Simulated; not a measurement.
# Ta4Sb: what a guessed cell relaxes into

Aim: relax a trial structure of Ta4Sb and see where it ends.

Program: an electronic-structure code. Level of theory: DFT PBE, scalar-relativistic, plane waves, PAW. These are calculated values, not measurements.

### Step 1. The structure to begin with

The structure is tetragonal, space group I4/mmm (No. 139). Conventional cell: a = 6.040 Å, b = 6.040 Å, c = 6.099 Å, α = 90.00°, β = 90.00°, γ = 90.00°. Around Ta (site symmetry m2m) lie 2 Ta at 2.15 Å and 1 Sb at 2.75 Å. Sb (site symmetry 4/mmm) is surrounded by 4 Ta at 2.75 Å.

As a file:

```cif
data_structure
_symmetry_space_group_name_H-M 'I4/mmm'
_symmetry_Int_Tables_number 139
_cell_length_a 6.0404
_cell_length_b 6.0404
_cell_length_c 6.0987
_cell_angle_alpha 90.000
_cell_angle_beta 90.000
_cell_angle_gamma 90.000
_cell_volume 222.52
loop_
_atom_site_label
_atom_site_type_symbol
_atom_site_symmetry_multiplicity
_atom_site_Wyckoff_symbol
_atom_site_fract_x
_atom_site_fract_y
_atom_site_fract_z
_atom_site_occupancy
Ta1 Ta 8 h 0.32198 0.67802 0.50000 1
Sb1 Sb 2 b 0.00000 0.00000 0.50000 1
```

Recipe of the guess: random cell by space group and Wyckoff sites (I4/mmm, No. 139). Lengths come from tabulated atomic sizes and are only a guess.

### Step 2. Probe: one point on a coarse mesh

Contents of input.yaml:

```yaml
crystal:
  lattice:
    - [-3.02017785, 3.02017785, 3.04937334]
    - [3.02017785, -3.02017785, 3.04937334]
    - [3.02017785, 3.02017785, -3.04937334]
  atoms:
    - { symbol: Ta, position: [0.17801651, 0.82198349, 0.0] }
    - { symbol: Ta, position: [0.82198349, 0.17801651, 0.0] }
    - { symbol: Ta, position: [0.82198349, 0.82198349, 0.64396698] }
    - { symbol: Ta, position: [0.17801651, 0.17801651, 0.35603302] }
    - { symbol: Sb, position: [0.5, 0.5, 0.0] }
basis:
  ecutwfc: 420
kpoints:
  mp_grid: { grid: [4, 4, 4] }
hamiltonian:
  xc: pbe
scf:
  occupations: { method: gaussian, width: 0.1 }
  lower_state_search: "off"
output:
  forces: true
  stress: true
  eigenvalues: true
```

The run is started by

```
$ dft run input.yaml --threads 1 --pin off --max-ram 2560MiB --backend cpu --events-out ev --progress --plain --runs-dir out
```

The log of the run, cut to the lines that bear on the results:

```text
Warning: RAYON_NUM_THREADS=1 ignored (pool sized by the plan → 1); use --threads N
[...]
Pseudopotentials: kind: paw
Pseudopotential: Ta, paw, valence charge 13, recommended cutoff 420 eV (normal), Ta.paw
Pseudopotential: Sb, paw, valence charge 15, recommended cutoff 420 eV (normal), Sb.paw
Functional definition: PBE
[...]
Crystal: 5 atoms, lattice volume = 111.259 Å³
Basis set: ecut = 420 eV, 2147 PW (Γ), exchange–correlation on 72×72×72 points (8 copies of the dense FFT grid, shifted against one another)
Bands: 41, of which v1, the nominal top of the filled ones, is band 34 counted from 1 (33 counted from 0)
Symmetry: 16 space group operations
Space group: I4/mmm (ITA 139), of the structure as read, at distance tolerance 4.8e-5 Å
[...]
SCF converged after 8 iterations
Free energy (F): -46197.394056 eV
[...]
E sigma→0 (E₀):  -46197.374757 eV
Entropy (-TS):   -0.038600 eV (-7.720 meV/atom)
Fermi energy:    14.466581 eV
[...]
--- Forces (eV/Å), atoms counted from 1 ---
  atom   1  Ta    -8.19333773     8.19333773     0.00000000
  atom   2  Ta     8.19333773    -8.19333773     0.00000000
  atom   3  Ta    -8.19333773    -8.19333773    -0.00000000
  atom   4  Ta     8.19333773     8.19333773     0.00000000
  atom   5  Sb    -0.00000000     0.00000000     0.00000000
[...]
--- Stress (GPa, compression-positive) ---
       55.890653      -0.000000       0.000000
       -0.000000      55.890653       0.000000
        0.000000       0.000000      -7.658775
  P = ⅓ Tr σ = 34.7075 GPa (347.075 kbar)
--- Band table (eV; the first three rows and the last of 13) ---
[...]
```

Wall time 7.4 s (1 thread of Intel Xeon at 2.50GHz (Skylake/Cascade Lake), shared host); peak memory 0.4 GiB.

The probe gives pressure 34.7 GPa, largest force 11.59 eV/Å, gap on this mesh none (metal). A guess like this is first relaxed loosely on the coarse mesh.

(Part 1 of 3 ends here.)
